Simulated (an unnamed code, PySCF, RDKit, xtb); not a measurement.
**BBrO: from the formula to a structure**

Given the formula BBrO and nothing else, which arrangement of the atoms is the most stable in the gas at 298.15 K, and what are its properties?

Plan: many cheap relaxations first (GFN2-xTB), then density-functional screening, relaxation at PBE0-D4/def2-TZVP, vibrations and a final energy. The numbers are computed, not measured.

3 further runs of the same task are left out: 3 set aside as unsound or not needed.

### 1 Possible bonding patterns

All bonding patterns within simple valence rules are listed by program: one Lewis structure each, at most two rings and one unusual centre or charged pair. O–O, O–halogen and N–halogen bonds and N–N–N chains are not drawn. That gives 1 candidate.

```tsv
label	SMILES	spin
c512	O=BBr	singlet
```

Candidates are built by distance geometry, with a force field where one applies, in up to four conformers (letters a to d). 2 starts with atoms placed at random are added, to find patterns that the rules miss.

### 2 Cheap relaxation of all starts

All 3 starts are relaxed the same way. One of them, c980 (atoms placed at random), in full:

start.xyz reads:

```xyz
3
c980
B      0.705630     0.516160     1.248290
Br    -0.368990     0.618180    -0.815580
O     -0.753540     0.481990     1.318010
```

The run is started by

```bash
$ xtb start.xyz --gfn 2 --opt
```

The log of the run, shortened:

```text
* xtb version 6.7.1
[...]
          :  # basis functions                  18          :
[...]
          :  # electrons                        16          :
[...]
          :  Hamiltonian                  GFN2-xTB          :
[...]
          :  net charge                          0          :
          :  unpaired electrons                  0          :
[...]
   *** convergence criteria satisfied after 20 iterations ***
[...]
   *** GEOMETRY OPTIMIZATION CONVERGED AFTER 15 ITERATIONS ***
[...]
   *** convergence criteria satisfied after 3 iterations ***
[...]
         ::                     SUMMARY                     ::
         :::::::::::::::::::::::::::::::::::::::::::::::::::::
         :: total energy              -9.469053943059 Eh    ::
         :: gradient norm              0.000199739949 Eh/a0 ::
         :: HOMO-LUMO gap              6.931996736731 eV    ::
         ::.................................................::
         :: SCC energy                -9.540635271631 Eh    ::
         :: -> isotropic ES            0.054213119575 Eh    ::
         :: -> anisotropic ES         -0.001740329199 Eh    ::
         :: -> anisotropic XC         -0.013711535886 Eh    ::
         :: -> dispersion             -0.001237448587 Eh    ::
         :: repulsion energy           0.071581328572 Eh    ::
         :: add. restraining           0.000000000000 Eh    ::
         :: total charge              -0.000000000000 e     ::
         :::::::::::::::::::::::::::::::::::::::::::::::::::::
[...]
         8        2.0000           -0.4653684             -12.6633 (HOMO)
         9                         -0.2106222              -5.7313 (LUMO)
[...]
     #   Z          covCN         q      C6AA      α(0)
     1   5          1.640     0.467    31.826    11.889
     2  35          0.853    -0.104   187.697    22.089
     3   8          0.791    -0.363    20.981     6.140
[...]
     #   Z sym  total        # sym  WBO       # sym  WBO       # sym  WBO
 ---------------------------------------------------------------------------
     1   5      3.428 --     3      2.262     2      1.166
     2  35      1.260 --     1      1.166
     3   8      2.356 --     1      2.262
 ---------------------------------------------------------------------------
[...]
molecular dipole:
                 x           y           z       tot (Debye)
 q only:        0.042       0.028      -0.456
   full:       -0.029      -0.019       0.309       0.789
molecular quadrupole (traceless):
[...]
          | TOTAL ENERGY               -9.469053943059 Eh   |
          | GRADIENT NORM               0.000199739949 Eh/α |
          | HOMO-LUMO GAP               6.931996736731 eV   |
           -------------------------------------------------
[...]
```

### 3 What the search left

3 of the 3 relaxations converged; 2 ended on a minimum already found. 1 distinct structure remains:

```tsv
label	start	SMILES after	spin	energy (kcal/mol)
c815	random and drawn	O=BBr	singlet	0.0
```

### 4 Single points on the low minima

A choice of the minima (the low ones first, few conformers of a pattern, up to a cap) and the lowest that fell apart get a single point at r2SCAN-D4/def2-SVP on the tight-binding geometry, and one at HF/STO-3G for comparison. The lowest singlets are also tried as triplets at the same geometry (label ending in t). The first, c815:

input.yaml reads:

```yaml
crystal:
  periodic: [false, false, false]
  atoms:
    - {symbol: B, position_ang: [0.518930, -0.226236, -0.327355]}
    - {symbol: Br, position_ang: [1.331879, 0.456694, 1.129920]}
    - {symbol: O, position_ang: [-0.017130, -0.676269, -1.287626]}
basis:
  gaussian:
    orbitals: def2-SVP
magnetization:
  spin_polarized: false
hamiltonian:
  xc: {name: r2SCAN}
  dispersion: d4
scf:
  lower_state_search: "off"
```

The run is started by

```bash
$ dft run input.yaml --threads 1 --pin off --max-ram 2610MiB --events-out events.jsonl --progress --plain --runs-dir runs
```

The log of the run, shortened:

```text
Warning: RAYON_NUM_THREADS=1 ignored (pool sized by the plan → 1); use --threads N
Functional definition: r2SCAN
  name "r2SCAN"
[...]
642 factors; their error is unknown
[...]
mean field -72759.26672681 eV, -2673.8537342080 hartree, gradient 1.2e-6 eV, S^2 0.000000; 0 other end points of the search recorded, 0 dependent functions left out
reference -72759.26673327 eV, -2673.8537344455 hartree; 24, 24 occupied and 36, 36 virtual orbitals, 642 factors
Total energy: -72759.27799955 eV, -2673.8541484736 hartree
Checks for a lower state left out: stability, starts, cluster_reference, orbital_swaps, neighbouring_geometries, increment
```

It took 1.3 s on 1 thread of Arm Neoverse V2, shared host.

Relative energies in kcal/mol, each column from its lowest structure that stays in one piece:

```tsv
label	SMILES	spin	GFN2-xTB	HF/STO-3G	r2SCAN-D4/def2-SVP
c815	O=BBr	singlet	0.0	0.0	0.0
c815t	O=BBr	triplet	–	–	165.6
```

### 5 Third filter: density-functional geometries

2 candidates are relaxed at PBE0-D4/def2-TZVP (chosen among the lowest in one piece, with other spins of them). The first, c815:

input.yaml: that of step 4 with these lines changed.

```diff
@@ -8,9 +8,9 @@
   gaussian:
-    orbitals: def2-SVP
-magnetization:
-  spin_polarized: false
+    orbitals: def2-TZVP
 hamiltonian:
-  xc: {name: r2SCAN}
+  xc: pbe0
   dispersion: d4
 scf:
-  lower_state_search: "off"
+  lower_state_search: off
+relax:
+  f_tol: 0.003
```

The run is started by

```bash
$ dft run input.yaml --threads 1 --pin off --max-ram 2610MiB --events-out events.jsonl --progress --plain --runs-dir runs
```

The log of the run, shortened:

```text
Warning: RAYON_NUM_THREADS=1 ignored (pool sized by the plan → 1); use --threads N
[...]
Functional definition: PBE0
  name "PBE0"
[...]
733 factors; their error is unknown
[...]
mean field -72761.31749484 eV, -2673.9290985428 hartree, gradient 5.4e-6 eV, S^2 0.000000; 0 other end points of the search recorded, 0 dependent functions left out
[...]
reference -72761.31751838 eV, -2673.9290994083 hartree; 24, 24 occupied and 86, 86 virtual orbitals, 733 factors
relax step   1: F+E_penalty+E_count = -72761.36243118 eV  Δ(F+E_penalty+E_count) = +0.000e0 eV  max|allowed force component| = 1.166e0 eV/Å  Δτ_max = 0.0000 Å  (15 SCF iters, accepted)
[...]
relax step   3: F+E_penalty+E_count = -72761.38645916 eV  Δ(F+E_penalty+E_count) = -1.831e-3 eV  max|allowed force component| = 2.731e-2 eV/Å  Δτ_max = 0.0078 Å  (22 SCF iters, accepted)
[...]
relax step   4: F+E_penalty+E_count = -72761.38646921 eV  Δ(F+E_penalty+E_count) = -1.005e-5 eV  max|allowed force component| = 1.286e-3 eV/Å  Δτ_max = 0.0005 Å  (23 SCF iters, accepted)
Total energy: -72761.38649277 eV, -2673.9316341703 hartree
Atom 0 at     0.516270    -0.228392    -0.331947 Å, force    -0.001063    -0.000618    -0.001286 eV/Å
Atom 1 at     1.343710     0.466600     1.151055 Å, force     0.000250     0.000101     0.000203 eV/Å
Atom 2 at    -0.026302    -0.684019    -1.304169 Å, force     0.000813     0.000517     0.001083 eV/Å
Dipole moment:     0.279526     0.234738     0.500889 e Å
Checks for a lower state left out: stability, starts, cluster_reference, orbital_swaps, neighbouring_geometries, increment
```

It took 8.4 s on 1 thread of Arm Neoverse V2, shared host.

Energy change by step (eV): 0.0000, -0.0222, -0.0240, -0.0240.

After the run. Bond lengths: B1–Br2 1.835 Å, B1–O3 1.203 Å. Angles: Br2–B1–O3 180.0°.

### 6 After refinement

```tsv
label	spin	r2SCAN-D4/def2-SVP (kcal/mol)	PBE0-D4/def2-TZVP, relaxed (kcal/mol)	time
c815	singlet	0.0	0.0	8.4 s
c815t	triplet	165.6	92.5	3.1 min
```

c815: Bond lengths: B1–Br2 1.835 Å, B1–O3 1.203 Å. Angles: Br2–B1–O3 180.0°.

c815t: Bond lengths: B1–Br2 1.953 Å, B1–O3 1.304 Å. Angles: Br2–B1–O3 104.5°.

### 7 Are they minima? Harmonic frequencies

The lowest few in one piece go on as finalists. Harmonic vibrations at PBE0-D4/def2-TZVP test each finalist and give the zero-point energy and the thermal terms. The first, c815:

input.yaml reads:

```yaml
crystal:
  periodic: [false, false, false]
  atoms:
    - {symbol: B, position_ang: [0.000000, 0.000000, -0.210645]}
    - {symbol: Br, position_ang: [0.000000, 0.000000, 1.624284]}
    - {symbol: O, position_ang: [0.000000, 0.000000, -1.413640]}
basis:
  gaussian:
    orbitals: def2-TZVP
phonons: {}
scf:
  lower_state_search: "off"
hamiltonian:
  xc: {name: PBE0}
  dispersion: d4
```

The run is started by

```bash
$ dft run input.yaml --threads 1 --pin off --max-ram 2610MiB --events-out events.jsonl --progress --plain --runs-dir runs
```

The log of the run, shortened:

```text
Warning: RAYON_NUM_THREADS=1 ignored (pool sized by the plan → 1); use --threads N
[... 2 set-up lines as earlier in the session ...]
[...]
733 factors; their error is unknown
[...]
mean field -72761.34175601 eV, -2673.9299901247 hartree, gradient 9.9e-7 eV, S^2 0.000000; 0 other end points of the search recorded, 0 dependent functions left out
[...]
reference -72761.34177958 eV, -2673.9299909908 hartree; 24, 24 occupied and 86, 86 virtual orbitals, 733 factors
[...]
733 factors; their error is unknown
mean field -72761.34174124 eV, -2673.9299895816 hartree, gradient 1.8e-6 eV, S^2 0.000000; 0 other end points of the search recorded, 0 dependent functions left out
[...]
reference -72761.34176480 eV, -2673.9299904477 hartree; 24, 24 occupied and 86, 86 virtual orbitals, 733 factors
[...]
733 factors; their error is unknown
[...]
reference -72761.34149003 eV, -2673.9299803499 hartree; 24, 24 occupied and 86, 86 virtual orbitals, 733 factors
[...]
733 factors; their error is unknown
[...]
mean field -72761.34148559 eV, -2673.9299801870 hartree, gradient 1.8e-6 eV, S^2 0.000000; 0 other end points of the search recorded, 0 dependent functions left out
[...]
reference -72761.34150916 eV, -2673.9299810530 hartree; 24, 24 occupied and 86, 86 virtual orbitals, 733 factors
Total energy: -72761.38649278 eV, -2673.9316341706 hartree
Atom 0 at     0.000000     0.000000    -0.210645 Å, force     0.000000     0.000000    -0.001738 eV/Å
Atom 1 at     0.000000     0.000000     1.624284 Å, force    -0.000000    -0.000000     0.000318 eV/Å
Atom 2 at     0.000000     0.000000    -1.413640 Å, force    -0.000000    -0.000000     0.001420 eV/Å
Dipole moment:     0.000000    -0.000000     0.619779 e Å
Vibrations: 388.35 388.35 554.82 2018.94 cm⁻¹, zero-point energy 0.207703 eV
Checks for a lower state left out: stability, starts, cluster_reference, orbital_swaps, neighbouring_geometries, increment
```

It took 38 s on 1 thread of Arm Neoverse V2, shared host.

### 8 Thermal terms of the finalists

At 298.15 K and 1 atm, ideal gas, rigid rotor and harmonic oscillator:

```tsv
label	SMILES	spin	point group	lowest mode (cm⁻¹)	zero-point (kcal/mol)	G − E (kcal/mol)
c815	O=BBr	singlet	C∞v	388	4.8	-10.3
c815t	O=BBr	triplet	Cs	272	3.1	-14.2
```

### 9 The final energy

Each finalist gets a single point at CCSD(T)/def2-TZVPP.

c815, CCSD(T)/def2-TZVPP:

input.yaml reads:

```yaml
basis:
  gaussian:
    orbitals: def2-TZVPP
crystal:
  periodic: [false, false, false]
  atoms:
    - {symbol: B, position_ang: [0.000000, 0.000000, -0.210645]}
    - {symbol: Br, position_ang: [0.000000, 0.000000, 1.624284]}
    - {symbol: O, position_ang: [0.000000, 0.000000, -1.413640]}
correlation:
  method: ccsd_t
  frozen_orbitals: {Br: 9, O: 1, B: 1}
```

The run is started by

```bash
$ dft run input.yaml --threads 1 --pin off --max-ram 2610MiB --events-out events.jsonl --progress --plain --runs-dir runs
```

The log of the run, shortened:

```text
Warning: RAYON_NUM_THREADS=1 ignored (pool sized by the plan → 1); use --threads N
Functional definition: HF
  name "HF"
[...]
734 factors; integrals over basis functions are off by at most 1.4e-3 eV
[...]
mean field -72711.00549484 eV, -2672.0801666457 hartree, gradient 1.9e-6 eV, S^2 0.000000; 0 other end points of the search recorded, 0 dependent functions left out
11 core orbitals not correlated: weight in the atoms' cores, before any rotation towards them, 1.000 or more for the frozen orbitals, at most 0.000 for the correlated occupied ones
reference -72711.00549484 eV, -2672.0801666457 hartree; 13, 13 occupied and 86, 86 virtual orbitals, 734 factors
second order -16.21026884 eV of doubles, -0.00000000 eV of singles
cycle   1  -15.74371019 eV  change    4.7e-1 eV  update   1.1e-1
[...]
cycle   9  -16.24539172 eV  change   -1.5e-5 eV  update   1.0e-5
perturbative correction -0.67975250 eV, -0.0249804437 hartree
Total energy: -72727.93063906 eV, -2672.7021542236 hartree
```

Wall time 7.5 s (1 thread of Arm Neoverse V2, shared host).

### 10 c815t at CCSD(T)/def2-TZVPP

input.yaml reads:

```yaml
crystal:
  periodic: [false, false, false]
  atoms:
    - {symbol: B, position_ang: [1.028182, -0.354179, -0.667103]}
    - {symbol: Br, position_ang: [1.040740, 0.438467, 1.118206]}
    - {symbol: O, position_ang: [-0.235244, -0.530099, -0.936164]}
basis:
  gaussian:
    orbitals: def2-TZVPP
scf:
  omitted_lower_state_checks: [cluster_reference]
magnetization:
  spin_polarized: true
  initial_magnetization: 2
total_charge: 0
correlation:
  method: ccsd_t
  frozen_orbitals: {Br: 9, O: 1, B: 1}
```

The run is started by

```bash
$ dft run input.yaml --threads 1 --pin off --max-ram 2610MiB --events-out events.jsonl --progress --plain --runs-dir runs
```

The log of the run, shortened:

```text
Warning: RAYON_NUM_THREADS=1 ignored (pool sized by the plan → 1); use --threads N
[... 2 set-up lines as earlier in the session ...]
[...]
734 factors; integrals over basis functions are off by at most 1.3e-3 eV
[...]
mean field -72707.83468076 eV, -2671.9636413774 hartree, gradient 5.1e-6 eV, S^2 2.013288; 7 other end points of the search recorded, 0 dependent functions left out
11 core orbitals not correlated: weight in the atoms' cores, before any rotation towards them, 1.000 or more for the frozen orbitals, at most 0.000 for the correlated occupied ones
reference -72707.83468076 eV, -2671.9636413774 hartree; 14, 12 occupied and 85, 87 virtual orbitals, 734 factors
second order -14.35597285 eV of doubles, -0.00000000 eV of singles
cycle   1  -14.48104328 eV  change   -1.3e-1 eV  update   1.0e-1
[...]
cycle  16  -15.08247734 eV  change   -2.3e-5 eV  update   1.4e-5
perturbative correction -0.63391826 eV, -0.0232960664 hartree
Total energy: -72723.55107636 eV, -2672.5412082627 hartree
Checks for a lower state left out: cluster_reference
```

It took 36 s on 1 thread of Arm Neoverse V2, shared host; peak memory 0.67 GiB.

### 11 Free energies and the winner

Energies in kcal/mol from c815; G adds the thermal terms to the CCSD(T)/def2-TZVPP energy. The columns left of the relaxed level are at the tight-binding geometries.

```tsv
label	SMILES	spin	r2SCAN-D4/def2-SVP	PBE0-D4/def2-TZVP	HF/def2-TZVPP	MP2/def2-TZVPP	CCSD(T)/def2-TZVPP	G	share at equilibrium	T1
c815	O=BBr	singlet	0.0	0.0	0.0	0.0	0.0	0.0	100.0 %	0.013
c815t	O=BBr	triplet	165.6	92.5	73.1	115.9	101.0	97.1	< 0.1 %	0.039
```

Lowest found: c815, `O=BBr`, a singlet of point group C∞v. Bond lengths: B1–Br2 1.835 Å, B1–O3 1.203 Å. Angles: Br2–B1–O3 180.0°.

```xyz
3

B     0.0000    0.0000   -0.2106
Br    0.0000    0.0000    1.6243
O     0.0000    0.0000   -1.4136
```

### 12 Density, orbitals and dipole (PBE0/def2-TZVPD)

input.yaml reads:

```yaml
crystal:
  periodic: [false, false, false]
  atoms:
    - {symbol: B, position_ang: [0.000000, 0.000000, -0.210645]}
    - {symbol: Br, position_ang: [0.000000, 0.000000, 1.624284]}
    - {symbol: O, position_ang: [0.000000, 0.000000, -1.413640]}
basis:
  gaussian:
    orbitals: def2-TZVPD
hamiltonian:
  xc: pbe0
output: {forces: true, orbitals: {seedname: orbitals}}
```

The run is started by

```bash
$ dft run input.yaml --threads 1 --pin off --max-ram 2610MiB --events-out events.jsonl --progress --plain --runs-dir runs
```

The log of the run, shortened:

```text
Warning: RAYON_NUM_THREADS=1 ignored (pool sized by the plan → 1); use --threads N
[... 2 set-up lines as earlier in the session ...]
[...]
821 factors; their error is unknown
[...]
mean field -72761.36204300 eV, -2673.9307356576 hartree, gradient 2.6e-5 eV, S^2 0.000000; 0 other end points of the search recorded, 0 dependent functions left out
[...]
reference -72761.36208184 eV, -2673.9307370851 hartree; 24, 24 occupied and 110, 110 virtual orbitals, 821 factors
Total energy: -72761.36208184 eV, -2673.9307370851 hartree
Atom 0 at     0.000000     0.000000    -0.210645 Å, force    -0.000000     0.000000     0.010632 eV/Å
Atom 1 at     0.000000     0.000000     1.624284 Å, force     0.000000    -0.000000     0.010262 eV/Å
Atom 2 at     0.000000     0.000000    -1.413640 Å, force     0.000000    -0.000000    -0.020894 eV/Å
Dipole moment:    -0.000000     0.000000     0.624414 e Å
```

Run time: 4.5 s. Hardware: 1 thread of Arm Neoverse V2, shared host.

### 13 Frequencies after a tight-binding relaxation (GFN2-xTB)

start.xyz reads:

```xyz
3
c815
B      0.000000     0.000000    -0.210645
Br     0.000000     0.000000     1.624284
O      0.000000     0.000000    -1.413640
```

The run is started by

```bash
$ xtb start.xyz --gfn 2 --ohess tight
```

The log of the run, shortened:

```text
* xtb version 6.7.1
[...]
          :  # basis functions                  18          :
[...]
          :  # electrons                        16          :
[...]
          :  Hamiltonian                  GFN2-xTB          :
[...]
          :  net charge                          0          :
          :  unpaired electrons                  0          :
[...]
   *** convergence criteria satisfied after 14 iterations ***
[...]
   *** GEOMETRY OPTIMIZATION CONVERGED AFTER 5 ITERATIONS ***
[...]
   *** convergence criteria satisfied after 3 iterations ***
[...]
         ::                     SUMMARY                     ::
         :::::::::::::::::::::::::::::::::::::::::::::::::::::
         :: total energy              -9.469053953044 Eh    ::
         :: gradient norm              0.000019077442 Eh/a0 ::
         :: HOMO-LUMO gap              6.931289360002 eV    ::
         ::.................................................::
         :: SCC energy                -9.540596799979 Eh    ::
         :: -> isotropic ES            0.054214465786 Eh    ::
         :: -> anisotropic ES         -0.001739861536 Eh    ::
         :: -> anisotropic XC         -0.013709775122 Eh    ::
         :: -> dispersion             -0.001237442760 Eh    ::
         :: repulsion energy           0.071542846935 Eh    ::
         :: add. restraining           0.000000000000 Eh    ::
         :: total charge               0.000000000000 e     ::
         :::::::::::::::::::::::::::::::::::::::::::::::::::::
[...]
         8        2.0000           -0.4653717             -12.6634 (HOMO)
         9                         -0.2106518              -5.7321 (LUMO)
[...]
     #   Z          covCN         q      C6AA      α(0)
     1   5          1.640     0.467    31.826    11.889
     2  35          0.853    -0.104   187.696    22.089
     3   8          0.791    -0.363    20.981     6.140
[...]
molecular dipole:
                 x           y           z       tot (Debye)
 q only:        0.000       0.000       0.459
   full:        0.000       0.000      -0.310       0.789
molecular quadrupole (traceless):
[...]
          | TOTAL ENERGY               -9.469053953053 Eh   |
          | TOTAL ENTHALPY             -9.457199675731 Eh   |
          | TOTAL FREE ENERGY          -9.485532446154 Eh   |
          | GRADIENT NORM               0.000018105302 Eh/α |
[...]
```

[end of part 1 of 2]
